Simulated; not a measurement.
# Ca2As: the cost of one run

Computed with an electronic-structure code (DFT PBE, scalar-relativistic, plane waves, PAW, unless a step's input says otherwise).

## Step 1: The structure to begin with

The structure is orthorhombic, space group Pnnm (No. 58). Conventional cell: a = 5.556 Å, b = 6.781 Å, c = 4.233 Å, α = 90.00°, β = 90.00°, γ = 90.00°. Around Ca (site symmetry m) lie 1 Ca at 2.77 Å and 3 As at 2.80 to 2.82 Å. As (site symmetry 2/m) has 6 Ca at 2.80 to 2.82 Å as nearest neighbours.

As a file:

```cif
data_structure
_symmetry_space_group_name_H-M 'P 1'
_symmetry_Int_Tables_number 1
_cell_length_a 5.5563
_cell_length_b 6.7814
_cell_length_c 4.2334
_cell_angle_alpha 90.000
_cell_angle_beta 90.000
_cell_angle_gamma 90.000
_cell_volume 159.51
loop_
_atom_site_label
_atom_site_type_symbol
_atom_site_fract_x
_atom_site_fract_y
_atom_site_fract_z
_atom_site_occupancy
Ca1 Ca 0.20040 0.37870 0.00000 1
Ca2 Ca 0.79960 0.62130 0.00000 1
Ca3 Ca 0.70040 0.12130 0.50000 1
Ca4 Ca 0.29960 0.87870 0.50000 1
As1 As 0.00000 0.00000 0.00000 1
As2 As 0.50000 0.50000 0.50000 1
```

This is candidate A: marcasite type (Pnnm, No. 58).

(A quick probe on a coarse mesh, which set the mesh and smearing, is not shown.)

## Step 3: Rough relaxation on the coarse mesh (candidate A)

The input, input.yaml:

```yaml
crystal:
  lattice:
    - [5.5563035351, 0.0, 0.0]
    - [0.0, 6.7814255854, 0.0]
    - [0.0, 0.0, 4.2334217458]
  atoms:
    - { symbol: Ca, position: [0.2004, 0.3787, 0.0] }
    - { symbol: Ca, position: [0.7996, 0.6213, 0.0] }
    - { symbol: Ca, position: [0.7004, 0.1213, 0.5] }
    - { symbol: Ca, position: [0.2996, 0.8787, 0.5] }
    - { symbol: As, position: [0.0, 0.0, 0.0] }
    - { symbol: As, position: [0.5, 0.5, 0.5] }
basis:
  ecutwfc: 420
kpoints:
  mp_grid: { grid: [4, 4, 4] }
hamiltonian:
  xc: pbe
scf:
  occupations: { method: gaussian, width: 0.1 }
  lower_state_search: "off"
output:
  forces: true
  stress: true
  eigenvalues: true
relax:
  adjacent_minimum: "off"
  f_tol: 0.04
  max_steps: 70
  cell: { stress_tol: 0.4 }
```

Launch:

```
dft run input.yaml --threads 1 --pin off --max-ram 2560MiB --backend cpu --events-out ev --progress --plain --runs-dir out
```

Q: Estimate wall time and peak memory on 1 thread of Arm Neoverse V1, shared host.

About 2.6 min, with a peak of 0.5 GiB.
